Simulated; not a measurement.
# Sr3Hf: what a guessed cell relaxes into, part 2 of 2

Aim: relax a trial structure of Sr3Hf and see where it ends.

DFT PBE, scalar-relativistic, plane waves, PAW.

### 4 Final relaxation

The end of the coarse run is made exact in the group found at a tolerance of 0.06 Å and reduced to its primitive cell.

input.yaml reads:

```yaml
crystal:
  lattice:
    - [5.4579272598, 0.0, 0.0]
    - [0.0, 5.4579272598, 0.0]
    - [0.0, 0.0, 5.4579272598]
  atoms:
    - { symbol: Sr, position: [0.0, 0.5, 0.5] }
    - { symbol: Sr, position: [0.5, 0.0, 0.5] }
    - { symbol: Sr, position: [0.5, 0.5, 0.0] }
    - { symbol: Hf, position: [0.0, 0.0, 0.0] }
basis:
  ecutwfc: 420
kpoints:
  mp_grid: { grid: [8, 8, 8] }
hamiltonian:
  xc: pbe
scf:
  occupations: { method: gaussian, width: 0.1 }
output:
  forces: true
  stress: true
  eigenvalues: true
relax:
  adjacent_minimum: "off"
  f_tol: 0.01
  max_steps: 80
  cell: { stress_tol: 0.05 }
```

The run is started by

```sh
$ dft run input.yaml --threads 1 --pin off --max-ram 2048MiB --backend cpu --events-out ev --progress --plain --runs-dir out
```

Log, shortened:

```text
Warning: RAYON_NUM_THREADS=1 ignored (pool sized by the plan → 1); use --threads N
[...]
Pseudopotentials: kind: paw
Pseudopotential: Sr, paw, valence charge 10, recommended cutoff 420 eV (normal), Sr.paw
Pseudopotential: Hf, paw, valence charge 26, recommended cutoff 420 eV (normal), Hf.paw
Functional definition: PBE
[...]
Crystal: 4 atoms, lattice volume = 162.586 Å³
Basis set: ecut = 420 eV, 3191 PW (Γ), exchange–correlation on 80×80×80 points (8 copies of the dense FFT grid, shifted against one another)
Bands: 34, of which v1, the nominal top of the filled ones, is band 28 counted from 1 (27 counted from 0)
Symmetry: 48 space group operations
Space group: Pm-3m (ITA 221), of the structure as read, at distance tolerance 5.5e-5 Å
k-points: 35 of 512
[...]
SCF iter   1: F=—  HF=-26351.441586 eV  |F-HF|=—  |Δ(HF+E_count)|=         —  Δρ=3.29e-3  dr2=3.89e-2  ethr=1.77e-3  ⟨swp⟩=7.4  Hψ=5332  notcnv=0
[...]
  atom   2  Sr     0.00000000    -0.00000000    -0.00000000
  atom   3  Sr     0.00000000    -0.00000000    -0.00000000
  atom   4  Hf    -0.00000000    -0.00000000     0.00000000
[...]
--- Stress (GPa, compression-positive) ---
        0.031507      -0.000000       0.000000
       -0.000000       0.031507       0.000000
        0.000000       0.000000       0.031507
  P = ⅓ Tr σ = 0.0315 GPa (0.315 kbar)
--- Band table (eV; the first three rows and the last of 35) ---
[...]
--- Relaxed structure (1 steps of the walk, 1 accepted, 1 SCFs on fresh bases) ---
  F+E_penalty+E_count = -26351.44509853 eV   max|allowed force component| = 6.074e-29 eV/Å   (the final SCF, on the basis selected at the relaxed cell)
  cell:  # Å, volume = 162.5860 Å³
    - [5.4579272598, 0.0, 0.0]
    - [0.0, 5.4579272598, 0.0]
    - [0.0, 0.0, 5.4579272598]
  atoms:
    - { symbol: Sr, position: [0.0, 0.49999999999999994, 0.49999999999999994] }
    - { symbol: Sr, position: [0.49999999999999994, 0.0, 0.49999999999999994] }
    - { symbol: Sr, position: [0.49999999999999994, 0.49999999999999994, 0.0] }
    - { symbol: Hf, position: [0.0, 0.0, 0.0] }
```

It took 15 s on 1 thread of Intel Xeon Platinum 8375C at 2.90GHz (Ice Lake), shared host; peak memory 0.53 GiB.

The steps of the relaxation:

| step | E - E(step 1) (eV/cell) | largest force component (eV/Å) | pressure (GPa) | volume (Å³) |
| --- | --- | --- | --- | --- |
| 1 | 0.0000 | 0.0000 | 0.03 | 162.59 |
| 2 | 0.0000 | 0.0000 | 0.03 | 162.59 |

Step 1 is the start. Step 2 repeats the geometry before it on a plane-wave basis chosen anew for that cell, so its energy need not be comparable with the rows above.

|  | before | after | change |
| --- | --- | --- | --- |
| a (Å) | 5.458 | 5.458 | 0.0 % |
| b (Å) | 5.458 | 5.458 | 0.0 % |
| c (Å) | 5.458 | 5.458 | 0.0 % |
| volume (Å³/atom) | 40.65 | 40.65 | 0.0 % |
| shortest distance (Å) | 3.859 | 3.859 | 0.0 % |
| space group (0.01 Å) | Pm-3m | Pm-3m | same |

The run keeps the 48 symmetry operations of the start, so it could not have lowered the symmetry.

### 5 Changed: ecutwfc 800 eV

Edit input.yaml of step 4 so:

```diff
@@ -11,3 +11,3 @@
 basis:
-  ecutwfc: 420
+  ecutwfc: "800 eV"
 kpoints:
@@ -20,8 +20,3 @@
   forces: true
+  eigenvalues: true
   stress: true
-  eigenvalues: true
-relax:
-  adjacent_minimum: "off"
-  f_tol: 0.01
-  max_steps: 80
-  cell: { stress_tol: 0.05 }
```

The run is started by

```sh
$ dft run input.yaml --threads 1 --pin off --max-ram 2048MiB --backend cpu --events-out ev --progress --plain --runs-dir out
```

Log, shortened:

```text
Warning: RAYON_NUM_THREADS=1 ignored (pool sized by the plan → 1); use --threads N
[...]
[... 4 set-up lines as earlier in the session ...]
[...]
Crystal: 4 atoms, lattice volume = 162.586 Å³
Basis set: ecut = 800 eV, 8385 PW (Γ), exchange–correlation on 108×108×108 points (8 copies of the dense FFT grid, shifted against one another)
Bands: 34, of which v1, the nominal top of the filled ones, is band 28 counted from 1 (27 counted from 0)
[... 2 set-up lines as earlier in the session ...]
k-points: 35 of 512
[...]
SCF iter   1: F=—  HF=-26351.442807 eV  |F-HF|=—  |Δ(HF+E_count)|=         —  Δρ=3.31e-3  dr2=3.96e-2  ethr=1.77e-3  ⟨swp⟩=7.7  Hψ=5390  notcnv=0
[...]
SCF iter   8: F=-26351.446581 eV  HF=-26351.446581 eV  |F-HF|=7.39e-9  |Δ(HF+E_count)|=   3.27e-8  Δρ=1.70e-6  dr2=1.30e-8  ethr=1.79e-10  ⟨swp⟩=7.0  Hψ=5126  notcnv=0
[...]
SCF converged after 8 iterations
Free energy (F): -26351.446581 eV
[...]
E sigma→0 (E₀):  -26351.419700 eV
Entropy (-TS):   -0.053762 eV (-13.440 meV/atom)
Fermi energy:    7.930899 eV
[...]
--- Forces (eV/Å), atoms counted from 1 ---
  atom   1  Sr    -0.00000000    -0.00000000     0.00000000
  atom   2  Sr     0.00000000     0.00000000     0.00000000
  atom   3  Sr    -0.00000000     0.00000000    -0.00000000
  atom   4  Hf     0.00000000    -0.00000000     0.00000000
[...]
--- Stress (GPa, compression-positive) ---
        0.032103       0.000000       0.000000
        0.000000       0.032103       0.000000
       -0.000000       0.000000       0.032103
  P = ⅓ Tr σ = 0.0321 GPa (0.321 kbar)
--- Band table (eV; the first three rows and the last of 35) ---
[...]
```

It took 16 s on 1 thread of Intel Xeon Platinum 8375C at 2.90GHz (Ice Lake), shared host; peak memory 0.78 GiB.

| run | ending | energy change | pressure (GPa) | gap (eV) | force (eV/Å) | cycles | time |
| --- | --- | --- | --- | --- | --- | --- | --- |
| step 4 | converged | 0 | 0.0 | 0.00 | 0.00 | - | 15 s |
| variant | converged | -0.4 meV/atom | 0.0 | 0.00 | 0.00 | 8 | 16 s |

Changing the cutoff leaves the energy as it was (-0.4 meV/atom).

### 6 Results

This closing draws on all 2 parts. Changes of volume or cell count from the first structure of part 1.

| quantity | value |
| --- | --- |
| symmetry at the end (tolerance 0.05 Å) | space group Pm-3m (No. 221) |
| conventional cell | a = 5.458 Å, b = 5.458 Å, c = 5.458 Å, α = 90.00°, β = 90.00°, γ = 90.00° |
| volume | 40.65 Å³/atom |
| energy over the elements | +0.65 eV/atom |
| gap on the mesh | none (metal) |

The space group Pm-3m (No. 221) is kept, and the volume per atom grows by 59.9 % from the first guess. The formation energy is positive, so the separate elements lie lower. No finished test with a distortion of lower symmetry is shown, so the end may be a saddle point. The runs treat Hf without spin-orbit coupling.
